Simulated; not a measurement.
# AlH₃STe with the probe HF: a probe moved round a molecule

A grid of calculations on AlH₃STe (SMILES [SH][AlH][TeH]) with the probe HF, to see where the energy is lowest and how it rises around there.

Computed with an electronic-structure code. Level: RKS PBE-D4/def2-SVPD.

### 1 Where the work starts

SMILES `[SH][AlH][TeH]`, 6 atoms, charge 0, spin multiplicity 1.

Atoms are counted from 1 here; the program's logs count them from 0.

Bond lengths: S1–Al2 2.211 Å, S1–H4 1.365 Å, Al2–Te3 2.542 Å, Al2–H5 1.589 Å, Te3–H6 1.682 Å. Angles: Al2–S1–H4 93.3°, S1–Al2–Te3 117.5°, S1–Al2–H5 121.7°, Te3–Al2–H5 120.8°, Al2–Te3–H6 89.8°.

As a file:

```mol
AlH3STe
  3D, bonds by distance, orders not assigned

  6  5  0  0  0  0  0  0  0  0999 V2000
    1.2581    0.0375   -1.2777 S   0  0
   -0.6238   -0.0135   -0.1177 Al  0  0
   -0.4387   -0.0215    2.4173 Te  0  0
    0.6107    0.0259   -2.4796 H   0  0
   -2.0441   -0.0431   -0.8307 H   0  0
    1.2379    0.0147    2.2884 H   0  0
  1  2  8  0
  1  4  8  0
  2  3  8  0
  2  5  8  0
  3  6  8  0
M  END
```

This geometry comes from a loose relaxation at PBE in a small basis, which is not shown.

### 2 Geometry optimisation

input.yaml reads:

```yaml
crystal:
  periodic: [false, false, false]
  atoms:
    - { symbol: S, position_ang: [1.258055, 0.037466, -1.277662] }
    - { symbol: Al, position_ang: [-0.623839, -0.013469, -0.117745] }
    - { symbol: Te, position_ang: [-0.438733, -0.021535, 2.417277] }
    - { symbol: H, position_ang: [0.610713, 0.025913, -2.479615] }
    - { symbol: H, position_ang: [-2.044119, -0.043054, -0.830667] }
    - { symbol: H, position_ang: [1.237923, 0.014688, 2.288422] }
basis:
  gaussian: { orbitals: def2-SVPD }
hamiltonian:
  xc: pbe
  dispersion: d4
output:
  forces: true
relax:
  f_tol: 0.003
  max_steps: 120
```

Started as:

```sh
dft run input.yaml --threads 1 --pin off --max-ram 2560MiB --backend cpu --events-out ev --progress --plain --runs-dir out
```

Output:

```text
Warning: RAYON_NUM_THREADS=1 ignored (pool sized by the plan → 1); use --threads N
The last accepted step is kept in <dir> (removed where the run ends without a failure and the disk answers)
Engine: dft, aarch64-unknown-linux-gnu
Functional definition: PBE
  parameter kappa = 0.804
  parameter beta = 0.06672455060314922
  exchange = pbe_x(kappa = kappa, mu = beta*pi^2/3)
  correlation = pbe_c(beta = beta)
1071 factors; their error is unknown
mean field evaluation 1: about -24760.7483 eV, gradient 2.0e1 eV
mean field evaluation 2: about -24759.3142 eV, gradient 3.0e1 eV
mean field evaluation 4: about -24762.2474 eV, gradient 1.2e0 eV
mean field evaluation 8: about -24762.2518 eV, gradient 3.3e-2 eV
mean field evaluation 16: about -24762.2201 eV, gradient 2.5e-5 eV
mean field -24762.22012730 eV, -909.9948052427 hartree, gradient 2.5e-5 eV, S^2 0.000000; 0 other end points of the search recorded, 0 dependent functions left out
the calculation of the forces begins
reference -24762.22019496 eV, -909.9948077293 hartree; 28, 28 occupied and 82, 82 virtual orbitals, 1071 factors
relax step   1: F+E_penalty+E_count = -24762.37195362 eV  Δ(F+E_penalty+E_count) = +0.000e0 eV  max|allowed force component| = 8.979e-4 eV/Å  Δτ_max = 0.0000 Å  (27 SCF iters, accepted)
Total energy: -24762.37202129 eV, -910.0003872436 hartree
Atom 0 at     1.258055     0.037466    -1.277662 Å, force     0.000469    -0.000791    -0.000593 eV/Å
Atom 1 at    -0.623839    -0.013469    -0.117745 Å, force    -0.000353     0.000844    -0.000898 eV/Å
Atom 2 at    -0.438733    -0.021535     2.417277 Å, force    -0.000394    -0.000605     0.000807 eV/Å
Atom 3 at     0.610713     0.025913    -2.479615 Å, force    -0.000055     0.000313     0.000724 eV/Å
Atom 4 at    -2.044119    -0.043054    -0.830667 Å, force    -0.000116    -0.000247     0.000030 eV/Å
Atom 5 at     1.237923     0.014688     2.288422 Å, force     0.000450     0.000486    -0.000069 eV/Å
Dipole moment:    -0.144305    -0.003550    -0.065995 e Å
```

It took 4.2 s on 1 thread of Arm Neoverse V1, shared host; peak memory 0.14 GiB.

### 3 Reference: HF by itself

input.yaml reads:

```yaml
crystal:
  periodic: [false, false, false]
  atoms:
    - { symbol: F, position_ang: [0.0, 0.0, 0.038757] }
    - { symbol: H, position_ang: [0.0, 0.0, 0.971243] }
basis:
  gaussian: { orbitals: def2-SVPD }
hamiltonian:
  xc: pbe
  dispersion: d4
output:
  forces: true
relax:
  f_tol: 0.003
  max_steps: 120
```

Started as:

```sh
dft run input.yaml --threads 1 --pin off --max-ram 2560MiB --backend cpu --events-out ev --progress --plain --runs-dir out
```

Output:

```text
Warning: RAYON_NUM_THREADS=1 ignored (pool sized by the plan → 1); use --threads N
The last accepted step is kept in <dir> (removed where the run ends without a failure and the disk answers)
Engine: dft, aarch64-unknown-linux-gnu
Functional definition: PBE
  parameter kappa = 0.804
  parameter beta = 0.06672455060314922
  exchange = pbe_x(kappa = kappa, mu = beta*pi^2/3)
  correlation = pbe_c(beta = beta)
249 factors; their error is unknown
mean field evaluation 1: about -2727.1225 eV, gradient 3.3e1 eV
mean field evaluation 2: about -2721.2583 eV, gradient 7.1e1 eV
mean field evaluation 4: about -2728.7582 eV, gradient 3.0e-1 eV
mean field evaluation 8: about -2728.7484 eV, gradient 8.7e-4 eV
mean field -2728.74836113 eV, -100.2796526594 hartree, gradient 5.5e-5 eV, S^2 0.000000; 0 other end points of the search recorded, 0 dependent functions left out
the calculation of the forces begins
reference -2728.74838799 eV, -100.2796536466 hartree; 5, 5 occupied and 26, 26 virtual orbitals, 249 factors
relax step   1: F+E_penalty+E_count = -2728.75026010 eV  Δ(F+E_penalty+E_count) = +0.000e0 eV  max|allowed force component| = 6.957e-4 eV/Å  Δτ_max = 0.0000 Å  (20 SCF iters, accepted)
Total energy: -2728.75028696 eV, -100.2797234325 hartree
Atom 0 at     0.000000     0.000000     0.038757 Å, force    -0.000000     0.000000     0.000696 eV/Å
Atom 1 at     0.000000     0.000000     0.971243 Å, force     0.000000    -0.000000    -0.000696 eV/Å
Dipole moment:     0.000000    -0.000000     0.373225 e Å
```

Wall time 0.23 s (1 thread of Arm Neoverse V1, shared host); peak memory 0.067 GiB.

### 4 Plan of the scan

The probe is moved over a plane parallel to the molecule's main plane, 3.10 Å above it (x and y are the axes of that plane, centred on the molecule).

The axes are (1) x of the probe's F atom: 11 values from −4.20 Å; (2) y of the probe's F atom: 9 values from −3.36 Å.

Nothing else is relaxed (molecule and probe rigid, the probe upright with F nearest the plane). Energies count from molecule and probe far apart, each relaxed in its own basis (no counterpoise correction). Points are written as (first, second).

The probe HF moves over a plane: parallel to the molecule's main plane, 3.10 Å above it. The molecule is turned into the frame of its main axes, as the inputs below show.

Below, 3 of the grid's runs; all are launched alike.

### 5 Grid point (−3.36 Å, 0.00 Å)

input.yaml reads:

```yaml
crystal:
  periodic: [false, false, false]
  atoms:
    - { symbol: S, position_ang: [-1.959463, -0.451323, 0.0] }
    - { symbol: Al, position_ang: [-0.146464, 0.814601, 0.0] }
    - { symbol: Te, position_ang: [2.105927, -0.363278, 0.0] }
    - { symbol: H, position_ang: [-2.804757, 0.620754, 0.001934] }
    - { symbol: H, position_ang: [-0.235574, 2.401544, -0.001016] }
    - { symbol: H, position_ang: [1.32071, -1.850726, 0.004691] }
    - { symbol: F, position_ang: [-3.36, 0.0, 3.1] }
    - { symbol: H, position_ang: [-3.36, 0.0, 4.032486] }
basis:
  gaussian: { orbitals: def2-SVPD }
hamiltonian:
  xc: pbe
  dispersion: d4
output:
  forces: true
```

Started as:

```sh
dft run input.yaml --threads 1 --pin off --max-ram 2560MiB --backend cpu --events-out ev --progress --plain --runs-dir out
```

Output:

```text
Warning: RAYON_NUM_THREADS=1 ignored (pool sized by the plan → 1); use --threads N
Engine: dft, aarch64-unknown-linux-gnu
Functional definition: PBE
  parameter kappa = 0.804
  parameter beta = 0.06672455060314922
  exchange = pbe_x(kappa = kappa, mu = beta*pi^2/3)
  correlation = pbe_c(beta = beta)
1320 factors; their error is unknown
mean field evaluation 1: about -27487.8409 eV, gradient 3.9e1 eV
mean field evaluation 2: about -27479.7623 eV, gradient 7.8e1 eV
mean field evaluation 4: about -27491.0018 eV, gradient 1.8e0 eV
mean field evaluation 8: about -27491.0115 eV, gradient 5.6e-2 eV
mean field evaluation 16: about -27490.9703 eV, gradient 6.2e-5 eV
mean field -27490.97034927 eV, -1010.2745262868 hartree, gradient 1.6e-5 eV, S^2 0.000000; 0 other end points of the search recorded, 0 dependent functions left out
the calculation of the forces begins
reference -27490.97042468 eV, -1010.2745290581 hartree; 33, 33 occupied and 108, 108 virtual orbitals, 1320 factors
Total energy: -27491.13900092 eV, -1010.2807241205 hartree
Atom 0 at    -1.959463    -0.451323     0.000000 Å, force     0.069780     0.023325    -0.059389 eV/Å
Atom 1 at    -0.146464     0.814601     0.000000 Å, force    -0.110784    -0.031381    -0.000606 eV/Å
Atom 2 at     2.105927    -0.363278     0.000000 Å, force     0.028281    -0.008194     0.004173 eV/Å
Atom 3 at    -2.804757     0.620754     0.001934 Å, force     0.004307    -0.013721     0.038294 eV/Å
Atom 4 at    -0.235574     2.401544    -0.001016 Å, force     0.019055     0.008584     0.000469 eV/Å
Atom 5 at     1.320710    -1.850726     0.004691 Å, force    -0.000791     0.002489    -0.000651 eV/Å
Atom 6 at    -3.360000     0.000000     3.100000 Å, force     0.003112     0.027119     0.008611 eV/Å
Atom 7 at    -3.360000     0.000000     4.032486 Å, force    -0.012961    -0.008221     0.009099 eV/Å
Dipole moment:    -0.062237     0.153671     0.405770 e Å
```

Run time: 6.6 s. Hardware: 1 thread of Arm Neoverse V1, shared host; peak memory 0.18 GiB.

On the map this point reads −1.6 kJ/mol.

### 6 Grid point (−4.20 Å, 2.52 Å)

Edit input.yaml of step 5 so:

```diff
@@ -9,4 +9,4 @@
     - { symbol: H, position_ang: [1.32071, -1.850726, 0.004691] }
-    - { symbol: F, position_ang: [-3.36, 0.0, 3.1] }
-    - { symbol: H, position_ang: [-3.36, 0.0, 4.032486] }
+    - { symbol: F, position_ang: [-4.2, 2.52, 3.1] }
+    - { symbol: H, position_ang: [-4.2, 2.52, 4.032486] }
 basis:
```

Started as:

```sh
dft run input.yaml --threads 1 --pin off --max-ram 2560MiB --backend cpu --events-out ev --progress --plain --runs-dir out
```

Output:

```text
Warning: RAYON_NUM_THREADS=1 ignored (pool sized by the plan → 1); use --threads N
Engine: dft, aarch64-unknown-linux-gnu
Functional definition: PBE
  parameter kappa = 0.804
  parameter beta = 0.06672455060314922
  exchange = pbe_x(kappa = kappa, mu = beta*pi^2/3)
  correlation = pbe_c(beta = beta)
1320 factors; their error is unknown
mean field evaluation 1: about -27487.8926 eV, gradient 3.8e1 eV
mean field evaluation 2: about -27480.5649 eV, gradient 7.6e1 eV
mean field evaluation 4: about -27491.0243 eV, gradient 1.5e0 eV
mean field evaluation 8: about -27491.0303 eV, gradient 5.4e-2 eV
mean field evaluation 16: about -27490.9891 eV, gradient 1.1e-4 eV
mean field -27490.98906508 eV, -1010.2752140802 hartree, gradient 2.1e-5 eV, S^2 0.000000; 0 other end points of the search recorded, 0 dependent functions left out
the calculation of the forces begins
reference -27490.98914253 eV, -1010.2752169263 hartree; 33, 33 occupied and 108, 108 virtual orbitals, 1320 factors
Total energy: -27491.14519333 eV, -1010.2809516873 hartree
Atom 0 at    -1.959463    -0.451323     0.000000 Å, force     0.018154     0.001215    -0.006199 eV/Å
Atom 1 at    -0.146464     0.814601     0.000000 Å, force    -0.052935     0.010576     0.005079 eV/Å
Atom 2 at     2.105927    -0.363278     0.000000 Å, force     0.013960    -0.007309     0.001596 eV/Å
Atom 3 at    -2.804757     0.620754     0.001934 Å, force    -0.004399     0.007514     0.022153 eV/Å
Atom 4 at    -0.235574     2.401544    -0.001016 Å, force     0.013626    -0.002727    -0.003047 eV/Å
Atom 5 at     1.320710    -1.850726     0.004691 Å, force     0.001230    -0.000312    -0.000596 eV/Å
Atom 6 at    -4.200000     2.520000     3.100000 Å, force     0.010158    -0.002304    -0.026790 eV/Å
Atom 7 at    -4.200000     2.520000     4.032486 Å, force     0.000206    -0.006653     0.007804 eV/Å
Dipole moment:    -0.035787     0.175454     0.381989 e Å
```

It took 6.1 s on 1 thread of Arm Neoverse V1, shared host; peak memory 0.17 GiB.

That is −2.2 kJ/mol from the zero.

### 7 The run at (0.00 Å, 1.68 Å)

Edit input.yaml of step 6 so:

```diff
@@ -9,4 +9,4 @@
     - { symbol: H, position_ang: [1.32071, -1.850726, 0.004691] }
-    - { symbol: F, position_ang: [-4.2, 2.52, 3.1] }
-    - { symbol: H, position_ang: [-4.2, 2.52, 4.032486] }
+    - { symbol: F, position_ang: [0.0, 1.68, 3.1] }
+    - { symbol: H, position_ang: [0.0, 1.68, 4.032486] }
 basis:
```

Started as:

```sh
dft run input.yaml --threads 1 --pin off --max-ram 2560MiB --backend cpu --events-out ev --progress --plain --runs-dir out
```

Output:

```text
Warning: RAYON_NUM_THREADS=1 ignored (pool sized by the plan → 1); use --threads N
Engine: dft, aarch64-unknown-linux-gnu
Functional definition: PBE
  parameter kappa = 0.804
  parameter beta = 0.06672455060314922
  exchange = pbe_x(kappa = kappa, mu = beta*pi^2/3)
  correlation = pbe_c(beta = beta)
1320 factors; their error is unknown
mean field evaluation 1: about -27488.0694 eV, gradient 3.8e1 eV
mean field evaluation 2: about -27481.7995 eV, gradient 7.3e1 eV
mean field evaluation 4: about -27491.0921 eV, gradient 1.5e0 eV
mean field evaluation 8: about -27491.0974 eV, gradient 5.2e-2 eV
mean field evaluation 16: about -27491.0562 eV, gradient 1.3e-4 eV
mean field -27491.05623164 eV, -1010.2776824055 hartree, gradient 2.2e-5 eV, S^2 0.000000; 0 other end points of the search recorded, 0 dependent functions left out
the calculation of the forces begins
reference -27491.05630652 eV, -1010.2776851574 hartree; 33, 33 occupied and 108, 108 virtual orbitals, 1320 factors
Total energy: -27491.23382595 eV, -1010.2842088762 hartree
Atom 0 at    -1.959463    -0.451323     0.000000 Å, force    -0.031770    -0.029552    -0.021496 eV/Å
Atom 1 at    -0.146464     0.814601     0.000000 Å, force     0.003343     0.108374     0.189193 eV/Å
Atom 2 at     2.105927    -0.363278     0.000000 Å, force     0.023150    -0.030930    -0.020442 eV/Å
Atom 3 at    -2.804757     0.620754     0.001934 Å, force     0.011523    -0.002809     0.003146 eV/Å
Atom 4 at    -0.235574     2.401544    -0.001016 Å, force    -0.001463    -0.017511    -0.065702 eV/Å
Atom 5 at     1.320710    -1.850726     0.004691 Å, force     0.005921    -0.004202    -0.006901 eV/Å
Atom 6 at     0.000000     1.680000     3.100000 Å, force    -0.012885     0.008867    -0.101807 eV/Å
Atom 7 at     0.000000     1.680000     4.032486 Å, force     0.002181    -0.032238     0.024009 eV/Å
Dipole moment:    -0.015975     0.217077     0.460311 e Å
```

It took 7.7 s on 1 thread of Arm Neoverse V1, shared host; peak memory 0.18 GiB.

Energy on the map's scale: −10.8 kJ/mol.

### 8 All points together

99 points were computed. Energies in kJ/mol, from molecule and probe far apart, each relaxed in its own basis (no counterpoise correction):

```csv
"y of the probe's F atom (Å) ↓, x of the probe's F atom (Å) →",−4.20,−3.36,−2.52,−1.68,−0.84,0.00,0.84,1.68,2.52,3.36,4.20
3.36,−1.5,−2.0,−2.7,−3.5,−4.2,−4.4,−4.1,−3.2,−2.3,−1.6,−1.1
2.52,−2.2,−3.1,−4.4,−6.0,−7.4,−7.8,−6.9,−5.3,−3.7,−2.5,−1.6
1.68,−2.8,−3.9,−5.2,−7.5,−10.1,−10.8,−8.6,−5.6,−3.6,−2.8,−2.1
0.84,−2.8,−3.2,−3.8,−6.0,−9.6,−10.7,−7.0,−1.8,−0.1,−1.3,−2.0
0.00,−2.1,−1.6,−1.0,−2.5,−6.3,−7.7,−3.3,3.4,4.4,0.8,−1.6
−0.84,−1.4,−0.6,0.5,−0.4,−3.6,−5.3,−2.1,3.2,4.0,0.6,−1.6
−1.68,−0.9,−0.5,0.2,−0.5,−2.8,−4.3,−3.2,−0.8,−0.2,−1.4,−2.0
−2.52,−0.4,−0.5,−0.5,−1.0,−2.2,−3.2,−3.4,−2.8,−2.5,−2.3,−1.8
−3.36,0.1,−0.1,−0.4,−0.8,−1.4,−2.0,−2.4,−2.5,−2.3,−1.8,−1.3
```

On the same grid, dipole moment (D):

```tsv
y of the probe's F atom (Å) ↓, x of the probe's F atom (Å) →	−4.20	−3.36	−2.52	−1.68	−0.84	0.00	0.84	1.68	2.52	3.36	4.20
3.36	2.01	2.03	2.07	2.11	2.15	2.16	2.14	2.11	2.06	2.03	2.00
2.52	2.03	2.07	2.13	2.20	2.27	2.29	2.26	2.20	2.13	2.07	2.02
1.68	2.04	2.10	2.18	2.29	2.40	2.45	2.40	2.31	2.22	2.13	2.06
0.84	2.05	2.12	2.21	2.32	2.45	2.52	2.48	2.40	2.31	2.20	2.09
0.00	2.04	2.11	2.19	2.28	2.38	2.44	2.45	2.42	2.35	2.23	2.10
−0.84	2.01	2.06	2.12	2.18	2.23	2.28	2.32	2.34	2.30	2.20	2.08
−1.68	1.97	2.00	2.04	2.07	2.10	2.13	2.16	2.19	2.17	2.11	2.03
−2.52	1.94	1.96	1.97	1.99	2.00	2.02	2.04	2.05	2.05	2.02	1.98
−3.36	1.93	1.93	1.94	1.94	1.95	1.95	1.96	1.97	1.97	1.96	1.94
```

On the same grid, largest force on an atom (eV/Å):

```tsv
y of the probe's F atom (Å) ↓, x of the probe's F atom (Å) →	−4.20	−3.36	−2.52	−1.68	−0.84	0.00	0.84	1.68	2.52	3.36	4.20
3.36	0.04	0.06	0.08	0.10	0.12	0.13	0.11	0.09	0.06	0.04	0.03
2.52	0.05	0.07	0.11	0.14	0.17	0.18	0.15	0.11	0.08	0.06	0.04
1.68	0.07	0.09	0.13	0.17	0.21	0.22	0.18	0.13	0.10	0.08	0.05
0.84	0.08	0.11	0.14	0.17	0.21	0.21	0.17	0.16	0.12	0.10	0.07
0.00	0.08	0.12	0.16	0.18	0.17	0.16	0.21	0.31	0.27	0.12	0.08
−0.84	0.08	0.11	0.14	0.16	0.13	0.12	0.18	0.30	0.27	0.13	0.08
−1.68	0.07	0.09	0.11	0.10	0.09	0.08	0.09	0.14	0.14	0.10	0.07
−2.52	0.05	0.07	0.07	0.07	0.05	0.05	0.07	0.08	0.09	0.07	0.06
−3.36	0.04	0.05	0.05	0.04	0.03	0.03	0.04	0.05	0.06	0.05	0.04
```

### 9 Summary of results

```
                       quantity                                                                             value
                   lowest point                                                    (0.00 Å, 1.68 Å), −10.8 kJ/mol
         highest computed point                                    (2.52 Å, 0.00 Å), 15.2 kJ/mol above the lowest
              dipole moment (D)  1.93 at (−4.20 Å, −3.36 Å) to 2.52 at (0.00 Å, 0.84 Å); 2.45 at the lowest point
largest force on an atom (eV/Å)   0.03 at (0.00 Å, −3.36 Å) to 0.31 at (1.68 Å, 0.00 Å); 0.22 at the lowest point
        time for the whole task                                                   13 min on 1 thread, shared host
```

In words: The lowest computed point is at (0.00 Å, 1.68 Å), −10.8 kJ/mol from molecule and probe far apart, each relaxed in its own basis (no counterpoise correction). The grid is coarse, so the true minimum lies between grid points and may sit elsewhere than the lowest one. It is the only kind of minimum in the scanned range. The highest computed point, (2.52 Å, 0.00 Å), lies 15.2 kJ/mol above the lowest. Near the minimum the curvatures are about 0.055 and 0.064 eV/Å² along the soft and the stiff direction. Without a counterpoise correction the wells come out somewhat too deep.
